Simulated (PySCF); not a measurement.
# RPA@PBE0/ma-def2-SVP (max memory mb 1860) run of C2H7AlSe (SMILES [CH3][AlH][Se]C)

Aim: the energy difference between two shapes of C2H7AlSe at RPA@PBE0/ma-def2-SVP (max memory mb 1860), from 2 runs. The job is set up through a Python script.

The results are computed with PySCF 2.14.0.

## Step 1: The system as given

The species is C2H7AlSe (11 atoms), typed as a singlet with charge 0. SMILES: `[CH3][AlH][Se]C`. The coordinates come from a PBE0-D4/def2-TZVP relaxation.

Bond lengths: C1–Al2 1.950 Å, Al2–Se3 2.311 Å, Se3–C4 1.964 Å, C1–H5 1.096 Å, C1–H6 1.093 Å, C1–H7 1.093 Å, Al2–H8 1.585 Å, C4–H9 1.087 Å, C4–H10 1.088 Å, C4–H11 1.087 Å. Some angles: C1–Al2–Se3 120.8°, Al2–Se3–C4 100.3°, C1–Al2–H8 124.2°, Se3–Al2–H8 115.0°, Al2–C1–H5 110.2°, Al2–C1–H6 112.7°, Al2–C1–H7 111.2°, Se3–C4–H9 110.7°, Se3–C4–H10 106.6°, Se3–C4–H11 110.1°.

## Step 2: The energy at RPA@PBE0/ma-def2-SVP (max memory mb 1860)

Contents of input.xyz:

```xyz
11

C     -1.556000     0.644400     0.433000
Al    -0.210200    -0.268800     1.509100
Se     1.776300    -0.982300     0.567200
C      1.498400    -0.428400    -1.296700
H     -1.382300     1.726200     0.447900
H     -1.544700     0.329500    -0.613200
H     -2.560700     0.476800     0.830600
H     -0.356200    -0.555200     3.060900
H      1.167800     0.606100    -1.345600
H      2.460500    -0.524800    -1.795900
H      0.772700    -1.080600    -1.776800
```

Contents of calc.py:

```python
# [CH3][AlH][Se]C
from pyscf import gto, dft
from pyscf.gw.rpa import RPA

mol = gto.M(
    atom='input.xyz',
    max_memory=1860,
    verbose=4,
    charge=0,
    basis='ma-def2-svp',
)

mf = dft.RKS(mol)
mf.xc = 'pbe0'
mf.kernel()

rpa = RPA(mf, frozen=16)
rpa.kernel()
e_exx = mf.to_hf().energy_tot(mf.make_rdm1())
etot = e_exx + rpa.e_corr
print('E(%s) = %.9f' % ('PBE0', etot))
mf.analyze()
```

The run is started by

```
$ OMP_NUM_THREADS=1 python calc.py
```

The program printed:

```text
PySCF version 2.14.0

[... 109 lines left out ...]
Nuclear Repulsion Energy =             309.841565641939269
[... 9 lines left out ...]
MO #4   energy= -52.208488929627   occ= 2
[... 7 lines left out ...]
MO #12  energy= -5.79552158790401  occ= 2
[... 7 lines left out ...]
MO #20  energy= -2.1199809702042   occ= 2
[... 7 lines left out ...]
MO #28  energy= -0.416021359112584 occ= 2
[... 7 lines left out ...]
MO #36  energy= 0.00553291662913091 occ= 0
[... 7 lines left out ...]
MO #44  energy= 0.0901798549186115 occ= 0
[... 7 lines left out ...]
MO #52  energy= 0.140747776095464  occ= 0
[... 7 lines left out ...]
MO #60  energy= 0.268441980634864  occ= 0
[... 7 lines left out ...]
MO #68  energy= 0.506187736885151  occ= 0
[... 7 lines left out ...]
MO #76  energy= 0.685430339788622  occ= 0
[... 7 lines left out ...]
MO #84  energy= 0.797750228121706  occ= 0
[... 7 lines left out ...]
MO #92  energy= 1.02892308239278   occ= 0
[... 7 lines left out ...]
MO #100 energy= 2.18214907827118   occ= 0
[... 7 lines left out ...]
MO #108 energy= 3.46900579431292   occ= 0
[... 83 lines left out ...]
pop of  3 C 2py           1.12939
pop of  3 C 2pz           1.01888
pop of  3 C 3px           0.00192
pop of  3 C 3py           0.00198
pop of  3 C 3pz           0.00178
pop of  3 C 4px           0.00088
pop of  3 C 4py           0.00041
pop of  3 C 4pz           0.00043
pop of  3 C 3dxy          0.00120
pop of  3 C 3dyz          0.00085
pop of  3 C 3dz^2         0.00134
pop of  3 C 3dxz          0.00124
pop of  3 C 3dx2-y2       0.00149
pop of  4 H 1s            0.87610
pop of  4 H 2s            0.00740
pop of  5 H 1s            0.88257
pop of  5 H 2s            0.00751
pop of  6 H 1s            0.87602
pop of  6 H 2s            0.00768
pop of  7 H 1s            1.13802
pop of  7 H 2s            0.00127
pop of  8 H 1s            0.88153
pop of  8 H 2s            0.00903
pop of  9 H 1s            0.87012
pop of  9 H 2s            0.00987
pop of  10 H 1s           0.87990
pop of  10 H 2s           0.00931
 ** Mulliken atomic charges  **
charge of    0C =     -0.59953
charge of    1Al =      0.56443
charge of    2Se =     -0.14508
charge of    3C =     -0.36349
charge of    4H =      0.11650
charge of    5H =      0.10992
charge of    6H =      0.11631
charge of    7H =     -0.13929
charge of    8H =      0.10944
charge of    9H =      0.12001
charge of   10H =      0.11079
Dipole moment(X, Y, Z, Debye): -1.24529,  0.93185, -1.51315
```

Wall time 35 s (1 thread of Intel Xeon at 2.50GHz (Skylake/Cascade Lake), shared host); peak memory 0.57 GiB.

## Step 3: The distorted shape

Contents of start.xyz:

```xyz
11
C2H7AlSe
C     -1.543233     0.715189     0.390525
Al    -0.261567    -0.244866     1.562410
Se     1.770190    -0.914104     0.599005
C      1.513429    -0.481058    -1.267060
H     -1.322096     1.770895     0.385081
H     -1.525116     0.279332    -0.708935
H     -2.570819     0.488056     0.736400
H     -0.305588    -0.548429     2.994389
H      1.139724     0.666295    -1.299518
H      2.424591    -0.507436    -1.722872
H      0.699366    -1.051605    -1.780814
```

Contents of calc.py:

```python
from pyscf import gto, dft
from pyscf.gw.rpa import RPA

molecule = gto.M(
    atom='start.xyz',
    spin=0,
    basis='ma-def2-svp',
    verbose=4,
    max_memory=1860,
)

calc0 = dft.RKS(molecule)
calc0.xc = 'pbe0'
calc0.kernel()

rpa = RPA(calc0, frozen=16)
rpa.kernel()
e_exx = calc0.to_hf().energy_tot(calc0.make_rdm1())
energy = e_exx + rpa.e_corr
print(f'total energy: {energy:.8f} hartree')
calc0.analyze()
```

The run is started by

```
$ OMP_NUM_THREADS=1 python calc.py
```

The program printed:

```text
PySCF version 2.14.0

[... 111 lines left out ...]
Nuclear Repulsion Energy =             308.972582121500807
[... 9 lines left out ...]
MO #4   energy= -52.2033091673988  occ= 2
[... 7 lines left out ...]
MO #12  energy= -5.79053742296992  occ= 2
[... 7 lines left out ...]
MO #20  energy= -2.11484655712075  occ= 2
[... 7 lines left out ...]
MO #28  energy= -0.415157322987424 occ= 2
[... 7 lines left out ...]
MO #36  energy= 0.00992872934836209 occ= 0
[... 7 lines left out ...]
MO #44  energy= 0.0845749736352217 occ= 0
[... 7 lines left out ...]
MO #52  energy= 0.13689817382101   occ= 0
[... 7 lines left out ...]
MO #60  energy= 0.270504499260901  occ= 0
[... 7 lines left out ...]
MO #68  energy= 0.510810920550891  occ= 0
[... 7 lines left out ...]
MO #76  energy= 0.670153759114358  occ= 0
[... 7 lines left out ...]
MO #84  energy= 0.785591014382408  occ= 0
[... 7 lines left out ...]
MO #92  energy= 1.03779613527694   occ= 0
[... 7 lines left out ...]
MO #100 energy= 2.12220710826071   occ= 0
[... 7 lines left out ...]
MO #108 energy= 3.46968899415562   occ= 0
[... 83 lines left out ...]
pop of  3 C 2py           1.10801
pop of  3 C 2pz           1.02967
pop of  3 C 3px           0.00299
pop of  3 C 3py           0.00051
pop of  3 C 3pz           0.00188
pop of  3 C 4px           0.00080
pop of  3 C 4py           0.00049
pop of  3 C 4pz           0.00035
pop of  3 C 3dxy          0.00072
pop of  3 C 3dyz          0.00080
pop of  3 C 3dz^2         0.00136
pop of  3 C 3dxz          0.00158
pop of  3 C 3dx2-y2       0.00171
pop of  4 H 1s            0.87238
pop of  4 H 2s            0.00852
pop of  5 H 1s            0.89825
pop of  5 H 2s            0.00519
pop of  6 H 1s            0.88239
pop of  6 H 2s            0.00723
pop of  7 H 1s            1.15019
pop of  7 H 2s            0.00287
pop of  8 H 1s            0.90965
pop of  8 H 2s            0.00548
pop of  9 H 1s            0.85651
pop of  9 H 2s            0.01276
pop of  10 H 1s           0.88672
pop of  10 H 2s           0.00835
 ** Mulliken atomic charges  **
charge of    0C =     -0.57383
charge of    1Al =      0.58976
charge of    2Se =     -0.14566
charge of    3C =     -0.36379
charge of    4H =      0.11910
charge of    5H =      0.09656
charge of    6H =      0.11038
charge of    7H =     -0.15307
charge of    8H =      0.08487
charge of    9H =      0.13074
charge of   10H =      0.10493
Dipole moment(X, Y, Z, Debye): -1.70612,  0.84198, -0.95922
```

Run time: 36 s. Hardware: 1 thread of Intel Xeon at 2.50GHz (Skylake/Cascade Lake), shared host; peak memory 0.57 GiB.

## Step 4: What came out

Level: RPA@PBE0/ma-def2-SVP (max memory mb 1860), 16 core orbitals frozen.

| quantity | value |
| --- | --- |
| first shape: total energy | -2721.94458 Eh |
| first shape: dipole moment (PBE0 Kohn–Sham density) | 2.17 D |
| first shape: HOMO energy (PBE0 Kohn–Sham orbitals) | -6.76 eV |
| first shape: LUMO energy (PBE0 Kohn–Sham orbitals) | -1.05 eV |
| first shape: HOMO–LUMO gap (PBE0 Kohn–Sham orbitals) | 5.71 eV |
| first shape: RPA correlation energy (valence) | -796.8 mEh |
| distorted shape: total energy | -2721.92133 Eh |
| distorted shape: dipole moment (PBE0 Kohn–Sham density) | 2.13 D |
| distorted shape: HOMO energy (PBE0 Kohn–Sham orbitals) | -6.55 eV |
| distorted shape: LUMO energy (PBE0 Kohn–Sham orbitals) | -1.17 eV |
| distorted shape: HOMO–LUMO gap (PBE0 Kohn–Sham orbitals) | 5.38 eV |
| distorted shape: RPA correlation energy (valence) | -800.0 mEh |
| energy change with the atoms displaced | 0.633 eV |

What this shows: With the atoms displaced the energy rises by 0.63 eV (14.6 kcal/mol). The first shape isn't relaxed at this level, so the change isn't measured from a minimum.
